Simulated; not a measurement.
# Ti5Al6Ni: a closer look at a trial structure

This session takes a relaxed cell of Ti5Al6Ni and sets out to see how the gap depends on the level of theory.

Method: DFT PBE, scalar-relativistic, plane waves, PAW, unless a step names another level.

1 further run of the same task is left out (set aside as unsound or not needed). Runs told in other sessions of the task aren't counted.

### 1 The system as given

Symmetry: P4/mmm, No. 123, tetragonal system. The conventional cell has a = 2.831 Å, b = 2.831 Å, c = 23.274 Å, α = 90.00°, β = 90.00°, γ = 90.00°. Ti (site symmetry 4mm) is surrounded by 4 Ti at 2.83 Å and 8 Al at 2.83 to 2.85 Å. Ti (site symmetry 4mm) has 4 Ti at 2.83 Å and 8 Al at 2.86 Å in its first shell of neighbours. Around Ti (site symmetry 4/mmm) lie 4 Ti at 2.83 Å and 8 Al at 2.86 Å. Al (site symmetry 4mm) is surrounded by 4 Ni at 2.50 Å and 4 Al at 2.83 Å and 4 Ti at 2.83 Å. Al (site symmetry 4mm) has 4 Al at 2.83 Å and 8 Ti at 2.85 to 2.86 Å in its first shell of neighbours. Around Al (site symmetry 4mm) lie 4 Al at 2.83 Å and 8 Ti at 2.86 Å. Ni (site symmetry 4/mmm) is surrounded by 8 Al at 2.50 Å and 4 Ni at 2.83 Å.

As a file:

```cif
data_structure
_symmetry_space_group_name_H-M 'P 1'
_symmetry_Int_Tables_number 1
_cell_length_a 2.8306
_cell_length_b 2.8306
_cell_length_c 23.2737
_cell_angle_alpha 90.000
_cell_angle_beta 90.000
_cell_angle_gamma 90.000
_cell_volume 186.48
loop_
_atom_site_label
_atom_site_type_symbol
_atom_site_fract_x
_atom_site_fract_y
_atom_site_fract_z
_atom_site_occupancy
Ti1 Ti 0.00000 0.00000 0.15014 1
Ti2 Ti 0.00000 0.00000 0.32497 1
Ti3 Ti 0.00000 0.00000 0.50000 1
Ti4 Ti 0.00000 0.00000 0.67503 1
Ti5 Ti 0.00000 0.00000 0.84986 1
Al1 Al 0.50000 0.50000 0.06400 1
Al2 Al 0.50000 0.50000 0.23747 1
Al3 Al 0.50000 0.50000 0.41245 1
Al4 Al 0.50000 0.50000 0.58755 1
Al5 Al 0.50000 0.50000 0.76253 1
Al6 Al 0.50000 0.50000 0.93600 1
Ni1 Ni 0.00000 0.00000 0.00000 1
```

The cell was relaxed beforehand at this level, from a generated guess; it needn't be the stable form of this composition. At a tolerance of 0.05 Å it has space group P4/mmm (No. 123); it has 15.54 Å³/atom, an uncorrected energy of -0.45 eV/atom over the elements and, on its mesh, gap none (metal).

### 2 Level of theory: r2SCAN

File input.yaml:

```yaml
crystal:
  lattice:
    - [2.830630791, 0.0, 0.0]
    - [0.0, 2.830630791, 0.0]
    - [0.0, 0.0, 23.2737307772]
  atoms:
    - { symbol: Ti, position: [0.0, 0.0, 0.1501447298] }
    - { symbol: Ti, position: [0.0, 0.0, 0.3249720325] }
    - { symbol: Ti, position: [0.0, 0.0, 0.5] }
    - { symbol: Ti, position: [0.0, 0.0, 0.6750279675] }
    - { symbol: Ti, position: [0.0, 0.0, 0.8498552702] }
    - { symbol: Al, position: [0.5, 0.5, 0.0640030302] }
    - { symbol: Al, position: [0.5, 0.5, 0.2374712044] }
    - { symbol: Al, position: [0.5, 0.5, 0.4124513495] }
    - { symbol: Al, position: [0.5, 0.5, 0.5875486505] }
    - { symbol: Al, position: [0.5, 0.5, 0.7625287956] }
    - { symbol: Al, position: [0.5, 0.5, 0.9359969698] }
    - { symbol: Ni, position: [0.0, 0.0, 0.0] }
basis:
  ecutwfc: 500
kpoints:
  mp_grid: { grid: [14, 14, 2] }
  band_path:
    path:
      - [[0.0, 0.0, 0.0], [0.0, 0.5, 0.0], [0.5, 0.5, 0.0], [0.0, 0.0, 0.0], [0.0, 0.0, 0.5], [0.0, 0.5, 0.5], [0.5, 0.5, 0.5], [0.0, 0.0, 0.5]]
      - [[0.0, 0.5, 0.0], [0.0, 0.5, 0.5]]
      - [[0.5, 0.5, 0.0], [0.5, 0.5, 0.5]]
    npoints: 10
hamiltonian:
  xc: r2scan
scf:
  occupations: { method: gaussian, width: 0.1 }
  n_extra_bands: 30
output:
  forces: true
  stress: true
  eigenvalues: true
  populations: true
  dos: { projected: true, de: 0.02, nscf_kmesh: { grid: [17, 17, 3] } }
  bader: false
  write_density: true
  write_potential: true
  elf: true
  volumetric_format: npy
```

On the command line:

```
$ dft run input.yaml --threads 4 --pin off --max-ram 8192MiB --backend cpu --events-out ev --progress --plain --runs-dir out
```

What it wrote:

```text
Warning: RAYON_NUM_THREADS=4 ignored (pool sized by the plan → 4); use --threads N
scf.n_extra_bands = 30 over 48 filled bands (N_el = 96.0): the run solves 78 bands
Engine: dft, x86_64-unknown-linux-gnu
Pseudopotentials: kind: paw
Pseudopotential: Ti, paw, valence charge 12, recommended cutoff 500 eV (meta_gga), Ti.paw
Pseudopotential: Al, paw, valence charge 3, recommended cutoff 500 eV (meta_gga), Al.paw
Pseudopotential: Ni, paw, valence charge 18, recommended cutoff 500 eV (meta_gga), Ni.paw
Functional definition: r2SCAN
  parameter k0 = 0.174
  parameter k1 = 0.065
  parameter a1 = 4.9479
  exchange = r2scan_x(k0 = k0, k1 = k1, a1 = a1)
  correlation = r2scan_c
Crystal: 12 atoms, lattice volume = 186.480 Å³
Basis set: ecut = 500 eV, 4773 PW (Γ), exchange–correlation on 96×96×720 points (64 copies of the dense FFT grid, shifted against one another)
Bands: 78, of which v1, the nominal top of the filled ones, is band 48 counted from 1 (47 counted from 0)
Symmetry: 16 space group operations
Space group: P4/mmm (ITA 123), of the structure as read, at distance tolerance 5.7e-5 Å
k-points: 72 of 392
Non-local potential: Ti, projectors of the file, l = 0: 3, l = 1: 2, l = 2: 3, l = 3: 1
Non-local potential: Al, projectors of the file, l = 0: 2, l = 1: 2, l = 2: 1
Non-local potential: Ni, projectors of the file, l = 0: 3, l = 1: 2, l = 2: 3, l = 3: 1
PAW form: soft (Blöchl's): semilocal exchange-correlation on the pseudo side does not see the compensation charge
PAW frozen core: Ti, regenerated for the run's functional (the file was generated under x = pbe(κ = 0.804, μ = 0.2195149727645171), c = pbe(β = 0.06672455060314922))
PAW frozen core: Al, regenerated for the run's functional (the file was generated under x = pbe(κ = 0.804, μ = 0.2195149727645171), c = pbe(β = 0.06672455060314922))
PAW frozen core: Ni, regenerated for the run's functional (the file was generated under x = pbe(κ = 0.804, μ = 0.2195149727645171), c = pbe(β = 0.06672455060314922))
PAW one-centre angular grid: Ti, 590 points (default); XC on 160 Gauss nodes
PAW one-centre angular grid: Al, 302 points (default); XC on 160 Gauss nodes
PAW one-centre angular grid: Ni, 590 points (default); XC on 160 Gauss nodes
Initial density: superposition of atomic densities (neutral atoms: chi_scale 0, normalization atom), corrected by the library's trained network
Initial wavefunctions: pseudopotential atomic-orbital guess
Functional: x = r2scan, c = r2scan; τ floored in thin density (d = 2e-4 eV/Å³)
SCF iter   1: F=—  HF=-21615.365655 eV  |F-HF|=—  |Δ(HF+E_count)|=         —  Δρ=2.01e-2  dr2=8.58e-1  dr2_τ=1.55e-1  ethr=1.77e-3  ⟨swp⟩=6.2  Hψ=23947  notcnv=0  defer=246
preconditioner: auto → Kerker (q_TF=auto, 2.442 Å⁻¹)  [metal: Δε(μ)=0.006 eV  Ē_g=6.671 eV  σ=0.100 eV  W_gap=0.03  n_scr=46 (ndim 8)  ℏωp=18.8 eV  f_vac=0.000  D(μ)=8.34/eV (n_scr^D=72)]
SCF iter   2: F=—  HF=-21615.739175 eV  |F-HF|=—  |Δ(HF+E_count)|=   3.74e-1  Δρ=5.00e-2  dr2=8.62e0  dr2_τ=2.63e-2  ethr=8.94e-4  ⟨swp⟩=2.1  Hψ=8851  notcnv=0  defer=1552  recentre
SCF iter   3: F=—  HF=-21615.571147 eV  |F-HF|=—  |Δ(HF+E_count)|=   1.68e-1  Δρ=1.27e-2  dr2=2.89e-1  dr2_τ=2.24e-3  ethr=8.94e-4  ⟨swp⟩=2.3  Hψ=8184  notcnv=0  defer=1557
SCF iter   4: F=—  HF=-21615.549435 eV  |F-HF|=—  |Δ(HF+E_count)|=   2.17e-2  Δρ=3.84e-3  dr2=9.63e-2  dr2_τ=5.53e-4  ethr=3.01e-4  ⟨swp⟩=2.0  Hψ=7177  notcnv=0  defer=1540
SCF iter   5: F=—  HF=-21615.549421 eV  |F-HF|=—  |Δ(HF+E_count)|=   1.36e-5  Δρ=3.86e-3  dr2=5.97e-2  dr2_τ=2.94e-4  ethr=1.00e-4  ⟨swp⟩=1.0  Hψ=4422  notcnv=0  defer=1540
SCF iter   6: F=—  HF=-21615.548285 eV  |F-HF|=—  |Δ(HF+E_count)|=   1.14e-3  Δρ=2.22e-3  dr2=3.11e-2  dr2_τ=7.91e-5  ethr=6.22e-5  ⟨swp⟩=1.0  Hψ=4076  notcnv=0  defer=1540
SCF iter   7: F=—  HF=-21615.548086 eV  |F-HF|=—  |Δ(HF+E_count)|=   2.00e-4  Δρ=1.88e-3  dr2=1.86e-2  dr2_τ=2.39e-5  ethr=3.24e-5  ⟨swp⟩=1.0  Hψ=4075  notcnv=0  defer=1540
SCF iter   8: F=—  HF=-21615.547698 eV  |F-HF|=—  |Δ(HF+E_count)|=   3.88e-4  Δρ=4.91e-4  dr2=2.02e-3  dr2_τ=5.19e-6  ethr=1.94e-5  ⟨swp⟩=1.0  Hψ=4077  notcnv=0  defer=1540
SCF iter   9: F=—  HF=-21615.547669 eV  |F-HF|=—  |Δ(HF+E_count)|=   2.87e-5  Δρ=1.85e-4  dr2=5.47e-4  dr2_τ=1.48e-6  ethr=2.10e-6  ⟨swp⟩=1.0  Hψ=4075  notcnv=0  defer=1540
SCF iter  10: F=—  HF=-21615.547666 eV  |F-HF|=—  |Δ(HF+E_count)|=   2.76e-6  Δρ=6.67e-5  dr2=3.05e-5  dr2_τ=5.14e-7  ethr=5.70e-7  ⟨swp⟩=1.1  Hψ=4082  notcnv=0  defer=1540
SCF iter  11: F=—  HF=-21615.547705 eV  |F-HF|=—  |Δ(HF+E_count)|=   3.93e-5  Δρ=4.03e-5  dr2=8.75e-6  dr2_τ=1.21e-7  ethr=3.17e-8  ⟨swp⟩=1.2  Hψ=4637  notcnv=0  defer=1540
SCF iter  12: F=—  HF=-21615.547706 eV  |F-HF|=—  |Δ(HF+E_count)|=   3.77e-7  Δρ=3.59e-5  dr2=7.09e-6  dr2_τ=1.47e-7  ethr=9.11e-9  ⟨swp⟩=2.0  Hψ=5492  notcnv=0  defer=1540
SCF iter  13: F=—  HF=-21615.547706 eV  |F-HF|=—  |Δ(HF+E_count)|=   1.05e-7  Δρ=9.78e-6  dr2=4.79e-7  dr2_τ=1.44e-8  ethr=7.38e-9  ⟨swp⟩=1.6  Hψ=4160  notcnv=0  defer=1540
SCF iter  14: F=—  HF=-21615.547706 eV  |F-HF|=—  |Δ(HF+E_count)|=   2.49e-8  Δρ=1.14e-5  dr2=1.29e-6  dr2_τ=5.06e-9  ethr=4.99e-10  ⟨swp⟩=2.0  Hψ=5434  notcnv=0  defer=1540
SCF iter  15: F=—  HF=-21615.547706 eV  |F-HF|=—  |Δ(HF+E_count)|=   4.42e-9  Δρ=1.13e-5  dr2=3.68e-7  dr2_τ=1.01e-9  ethr=4.99e-10  ⟨swp⟩=1.0  Hψ=4075  notcnv=0  defer=1540
SCF iter  16: F=-21615.547706 eV  HF=-21615.547706 eV  |F-HF|=1.38e-9  |Δ(HF+E_count)|=   1.23e-8  Δρ=1.21e-6  dr2=2.96e-9  dr2_τ=7.36e-11  ethr=1.04e-10  ⟨swp⟩=13.9  Hψ=39084  notcnv=0
SCF 1 converged in 16 iterations: F = -21615.547706 eV  dr2 = 2.96e-9
NSCF: frozen V_eff on 93 k-points
NSCF: frozen V_eff on 90 k-points
SCF converged after 16 iterations
Free energy (F): -21615.547706 eV
Harris-Foulkes:  -21615.547706 eV  (|F-HF|=1.38e-9)
Internal energy: -21615.504959 eV  (E = F + TS)
E sigma→0 (E₀):  -21615.526333 eV
Entropy (-TS):   -0.042746 eV (-3.562 meV/atom)
Fermi energy:    11.342154 eV
--- Per-component energies (eV) ---
  E_band       = -1281.931597
  E_kinetic    = 1794.130537
  E_local      = -13436.967175  (includes V_loc(G=0)·N_el)
  E_nonlocal   = 741.186308
  E_hartree    = 6011.791614
  E_xc         = -767.641571
  E_vxc        = -973.619120  (∫ρ·V_xc dr)
  E_paw        = -9773.217349  (= ΣΔE_a)
  E_vpaw       = -1492.309440  (= ΣTr[D̂ρ^β])
  E_aug_tail   = 0.000665  (compensation charges beyond the density's cutoff)
  E_vtau       = 62.068069  (kinetic-family band-sum trace: ∫τ·v_τ [+ j·A + Jᵃ·Aᵃ] dr)
  E_ewald      = -6182.859987
  E_core_change = -1.928003  (= ΣΔE_core)
  E_smearing   = -0.042746  (= −TS)
  E_closure    = 0.000000  (closes the sum)
  Σ components = -21615.547706   (vs F -21615.547706, Δ=0.00e0)
--- Forces (eV/Å), atoms counted from 1 ---
  atom   1  Ti     0.00000000     0.00000000    -0.04740267
  atom   2  Ti     0.00000000     0.00000000    -0.00007601
  atom   3  Ti    -0.00000000    -0.00000000     0.00000000
  atom   4  Ti     0.00000000     0.00000000     0.00007601
  atom   5  Ti     0.00000000     0.00000000     0.04740267
  atom   6  Al     0.00000000     0.00000000    -0.15516338
  atom   7  Al     0.00000000     0.00000000     0.01348004
  atom   8  Al     0.00000000     0.00000000     0.00412723
  atom   9  Al     0.00000000     0.00000000    -0.00412723
  atom  10  Al     0.00000000     0.00000000    -0.01348004
  atom  11  Al     0.00000000     0.00000000     0.15516338
  atom  12  Ni     0.00000000     0.00000000     0.00000000
  max |Σ_I F_I| component: 9.86e-32 eV/Å
--- Stress (GPa, compression-positive) ---
       -1.869838       0.000000       0.000000
        0.000000      -1.869838       0.000000
        0.000000       0.000000      -1.661893
  P = ⅓ Tr σ = -1.8005 GPa (-18.005 kbar)
--- Band table (eV; the first three rows and the last of 72) ---
  k-point 0: bands = ["-95.6003", "-54.5672", "-54.5040", "-54.5040", "-47.6850", "-47.6746", "-47.6746", "-47.6520", "-47.6520", "-23.0515", "-23.0405", "-23.0370", "-23.0242", "-23.0240", "-22.5700", "-22.5700", "-22.5598", "-22.5598", "-22.5598", "-22.5598", "-22.5360", "-22.5360", "-22.5360", "-22.5360", "0.5894", "1.8509", "1.9963", "2.5716", "2.7457", "3.3582", "5.4194", "6.4161", "6.7370", "8.0074", "8.2591", "8.4855", "9.0888", "9.4168", "9.4168", "9.8987", "10.3850", "10.4176", "10.4664", "10.5090", "10.5426", "10.7875", "11.0589", "11.6679", "11.8164", "12.0660", "12.9615", "13.3090", "13.3090", "13.3601", "13.3601", "13.4601", "13.4601", "13.5483", "13.5483", "13.6323", "13.6323", "14.9710", "14.9823", "14.9844", "15.0022", "15.0023", "18.0073", "18.8923", "18.9798", "18.9798", "19.1358", "19.5813", "19.7206", "19.9476", "20.2249", "20.3244", "20.3244", "20.5227"]
  k-point 1: bands = ["-95.6003", "-54.5672", "-54.5040", "-54.5040", "-47.6850", "-47.6746", "-47.6746", "-47.6520", "-47.6520", "-23.0515", "-23.0405", "-23.0370", "-23.0242", "-23.0240", "-22.5700", "-22.5700", "-22.5598", "-22.5598", "-22.5598", "-22.5598", "-22.5360", "-22.5360", "-22.5360", "-22.5360", "0.5895", "1.8078", "2.1404", "2.3200", "3.0449", "3.1924", "5.5880", "6.0042", "7.2499", "7.6173", "8.2591", "8.5997", "9.1445", "9.4168", "9.4168", "9.8987", "10.3840", "10.4208", "10.4619", "10.5127", "10.5412", "10.6361", "11.2998", "11.4707", "11.9231", "12.0347", "12.9615", "13.3052", "13.3052", "13.3715", "13.3715", "13.4456", "13.4456", "13.5591", "13.5591", "13.6286", "13.6286", "14.9710", "14.9823", "14.9844", "15.0023", "15.0023", "18.1350", "18.4650", "18.9806", "18.9806", "19.5881", "19.7079", "19.8531", "19.8877", "19.9493", "20.2436", "20.2501", "20.2501"]
  k-point 2: bands = ["-95.6002", "-54.5671", "-54.5055", "-54.5039", "-47.6820", "-47.6717", "-47.6717", "-47.6491", "-47.6491", "-23.0483", "-23.0374", "-23.0340", "-23.0212", "-23.0210", "-22.5948", "-22.5847", "-22.5847", "-22.5679", "-22.5610", "-22.5610", "-22.5577", "-22.5577", "-22.5339", "-22.5339", "0.6914", "1.9555", "2.0993", "2.6664", "2.8382", "3.4356", "5.5291", "6.5087", "6.8324", "8.0712", "8.2706", "8.5551", "9.1547", "9.3776", "9.4239", "9.8595", "10.4243", "10.4606", "10.5122", "10.5610", "10.5971", "10.7612", "10.9870", "11.6438", "11.7779", "12.0935", "12.7964", "13.1636", "13.2162", "13.3322", "13.3827", "13.4808", "13.5455", "13.5625", "13.5679", "13.6502", "13.7670", "14.8696", "14.8823", "14.8864", "14.9025", "14.9026", "17.6531", "18.0154", "18.7634", "18.8869", "18.9446", "19.0855", "19.1097", "19.1361", "19.2020", "19.2695", "20.4581", "20.4608"]
  k-point 71: bands = ["-95.5964", "-54.5620", "-54.5310", "-54.5310", "-47.5683", "-47.5579", "-47.5579", "-47.5351", "-47.5351", "-22.9899", "-22.9899", "-22.9801", "-22.9801", "-22.9801", "-22.9801", "-22.9572", "-22.9572", "-22.9572", "-22.9572", "-22.9315", "-22.9216", "-22.9201", "-22.9062", "-22.9062", "6.4848", "7.7028", "7.7028", "8.1047", "8.2297", "8.3545", "8.5758", "8.7028", "8.8174", "8.8174", "8.9192", "9.1017", "9.1017", "9.2513", "9.2513", "9.8568", "9.8568", "10.1342", "10.1342", "10.4560", "10.9851", "11.3444", "11.3444", "11.3464", "11.3482", "11.3482", "11.6091", "12.3716", "12.7927", "12.7927", "12.8837", "13.0227", "13.0227", "13.5166", "13.7448", "13.8722", "14.3170", "14.5959", "14.5959", "14.6681", "14.8787", "14.8787", "15.2294", "15.3105", "15.4053", "15.5999", "15.6084", "15.6085", "15.6324", "15.6324", "16.5355", "16.7437", "17.0689", "17.1657"]
--- Löwdin populations: 12 sites ---
  site symbol       q [e]
     0     Ti     11.4629
     1     Ti     11.4435
     2     Ti     11.4388
     3     Ti     11.4435
     4     Ti     11.4629
     5     Al      3.3751
     6     Al      3.4553
     7     Al      3.4646
     8     Al      3.4646
     9     Al      3.4553
    10     Al      3.3751
    11     Ni     17.5037
  spilling = 0.006819 (of n_electrons = 96.000000)
```

Run time: 54 s. Hardware: 4 threads of Intel Xeon Platinum 8488C (Sapphire Rapids), shared host; peak memory 1.9 GiB.

Site by site:

```tsv
atom	Löwdin electrons
Ti1	11.46
Ti2	11.44
Ti3	11.44
Ti4	11.44
Ti5	11.46
Al6	3.38
Al7	3.46
Al8	3.46
Al9	3.46
Al10	3.46
Al11	3.38
Ni12	17.50
```

The Löwdin counts miss 0.65 of the 96 electrons, which the atomic orbitals do not span, so they are no charges.

bands.tsv at the labelled points (eV, zero at the Fermi level; the bands nearest the Fermi level):

| point | band 45 | band 46 | band 47 | band 48 | band 49 | band 50 | band 51 | band 52 |
| --- | --- | --- | --- | --- | --- | --- | --- | --- |
| Γ | -0.80 | -0.56 | -0.28 | 0.33 | 0.47 | 0.72 | 1.62 | 1.97 |
| X | -1.45 | -1.31 | -0.80 | -0.76 | -0.42 | -0.35 | -0.29 | 1.56 |
| M | -0.45 | -0.45 | -0.32 | -0.13 | 0.48 | 0.64 | 0.64 | 0.82 |
| Γ | -0.80 | -0.56 | -0.28 | 0.33 | 0.47 | 0.72 | 1.62 | 1.97 |
| Z | -0.80 | -0.71 | -0.04 | 0.13 | 0.58 | 0.69 | 1.62 | 1.96 |
| R | -1.45 | -1.12 | -1.12 | -0.56 | -0.49 | -0.34 | -0.29 | 1.67 |
| A | -0.36 | 0.00 | 0.00 | 0.00 | 0.01 | 0.01 | 0.27 | 1.03 |
| Z | -0.80 | -0.71 | -0.04 | 0.13 | 0.58 | 0.69 | 1.62 | 1.96 |
| X | -1.45 | -1.31 | -0.80 | -0.76 | -0.42 | -0.35 | -0.29 | 1.56 |
| R | -1.45 | -1.12 | -1.12 | -0.56 | -0.49 | -0.34 | -0.29 | 1.67 |
| M | -0.45 | -0.45 | -0.32 | -0.13 | 0.48 | 0.64 | 0.64 | 0.82 |
| A | -0.36 | 0.00 | 0.00 | 0.00 | 0.01 | 0.01 | 0.27 | 1.03 |

States per cell in windows of 1 eV, from dos.tsv and pdos.tsv (zero at the Fermi level):

```csv
from,to,total,Ti 3d,Al 3s,Al 3p,Ni 3d
-8,-7,2.18,0.09,0.90,0.72,0.02
-7,-6,2.39,0.20,0.87,0.92,0.07
-6,-5,3.14,0.42,1.01,1.10,0.26
-5,-4,3.11,0.48,0.68,1.21,0.36
-4,-3,5.70,0.90,0.50,2.17,1.56
-3,-2,9.31,2.26,0.32,2.88,3.20
-2,-1,9.94,3.65,0.23,2.97,2.62
-1,0,9.88,6.79,0.12,1.56,0.91
0,1,6.96,5.21,0.05,0.83,0.26
1,2,10.55,8.39,0.12,0.99,0.14
2,3,12.52,10.18,0.25,1.12,0.11
3,4,6.67,3.86,0.73,1.26,0.13
4,5,7.20,2.96,1.51,1.67,0.10
```

The solved bands begin to run out at 5.2 eV, so nothing above is shown.

Below -8 eV lie 50 or so more states.

Density in a lattice plane of the grid's cell (edges 2.83 and 23.27 Å, at 0.000 of the third edge), which holds Ti and Ni.

Values in e/Å³, 12 rows by 6 columns:
```
 0.15  0.16  0.20  0.22  0.20  0.16
 7.28  3.50  0.38  0.22  0.38  3.50
 0.13  0.15  0.20  0.22  0.20  0.15
 9.70  5.30  0.49  0.23  0.49  5.30
 0.13  0.15  0.20  0.22  0.20  0.15
10.07  5.83  0.52  0.23  0.52  5.83
 0.13  0.15  0.20  0.22  0.20  0.15
 9.70  5.30  0.49  0.23  0.49  5.30
 0.13  0.15  0.20  0.22  0.20  0.15
 7.28  3.50  0.38  0.22  0.38  3.50
 0.15  0.16  0.20  0.22  0.20  0.16
60.81 11.22  0.49  0.25  0.49 11.22
```
Columns run along the first of these edges and rows up along the second, over one cell in 6 and 12 even steps from the bottom left corner. Atoms in the plane (fractional): Ti at (0.00, 0.15), Ti at (0.00, 0.32), Ti at (0.00, 0.50), Ti at (0.00, 0.68), Ti at (0.00, 0.85), Ni at (0.00, 0.00).

ELF in the same plane.

Ten even steps from ' ' (0.00) to '@' (0.72):
```
--==**##**==
  ..**%%**..
  %%======%%
  ..**%%**..
==**%%@@%%**
@@**::++::**
@@**::++::**
==++%%@@%%++
  ..**%%**..
  %%======%%
  ..**%%**..
==++%%@@%%++
@@**::++::**
@@**::++::**
==**%%@@%%**
  ..**%%**..
  %%======%%
  ..**%%**..
--==**##**==
@@++::==::++
```
Columns run along the first of these edges and rows up along the second, over one cell in 6 and 20 even steps from the bottom left corner. Atoms in the plane (fractional): Ti at (0.00, 0.15), Ti at (0.00, 0.32), Ti at (0.00, 0.50), Ti at (0.00, 0.68), Ti at (0.00, 0.85), Ni at (0.00, 0.00).

Both are smooth fields of the valence electrons: close to the nuclei they are not physical.

Outside the cores ELF peaks at 0.77 beside Al, off the lines to its neighbours, 1.2 Å from Al; 0.70 on the Al–Al line, 1.4 Å from Al.

### 3 A run with other settings

Changes to input.yaml since step 2:

```diff
@@ -22,8 +22,2 @@
   mp_grid: { grid: [14, 14, 2] }
-  band_path:
-    path:
-      - [[0.0, 0.0, 0.0], [0.0, 0.5, 0.0], [0.5, 0.5, 0.0], [0.0, 0.0, 0.0], [0.0, 0.0, 0.5], [0.0, 0.5, 0.5], [0.5, 0.5, 0.5], [0.0, 0.0, 0.5]]
-      - [[0.0, 0.5, 0.0], [0.0, 0.5, 0.5]]
-      - [[0.5, 0.5, 0.0], [0.5, 0.5, 0.5]]
-    npoints: 10
 hamiltonian:
@@ -32,13 +26,7 @@
   occupations: { method: gaussian, width: 0.1 }
-  n_extra_bands: 30
+  max_iter: 80
 output:
   forces: true
+  eigenvalues: true
   stress: true
-  eigenvalues: true
-  populations: true
-  dos: { projected: true, de: 0.02, nscf_kmesh: { grid: [17, 17, 3] } }
-  bader: false
-  write_density: true
-  write_potential: true
-  elf: true
-  volumetric_format: npy
+accuracy: [1, 2]
```

On the command line:

```
$ dft run input.yaml --threads 4 --pin off --max-ram 8192MiB --backend cpu --events-out ev --progress --plain --runs-dir out
```

What it wrote:

```text
Error: YAML parse error: error: line 32 column 11: expected string scalar
  --> <input>:32:11
   |
30 |   eigenvalues: true
31 |   stress: true
32 | accuracy: [1, 2]
   |           ^ expected string scalar
```

It took 0.02 s on 4 threads of Intel Xeon Platinum 8488C (Sapphire Rapids), shared host; peak memory 0.028 GiB.

### 4 Why it ended so

Nothing was computed: the input was turned down at the start. It says: «line 32 column 11: expected string scalar»

In the input, accuracy is [1, 2]. The key wants another kind of value (number, word, list or true/false) than the one typed.

Remedy: delete accuracy (the default then holds).

### 5 Comparison of the levels of theory

```tsv
level	gap (eV)	pressure (GPa)	CPU time	against the first
PBE	0.00	0.0	1.8 min	× 1
r2SCAN	0.00	-1.8	3.5 min	× 1.9
```

All at the geometry relaxed with the first.

[end of part 1 of 2]
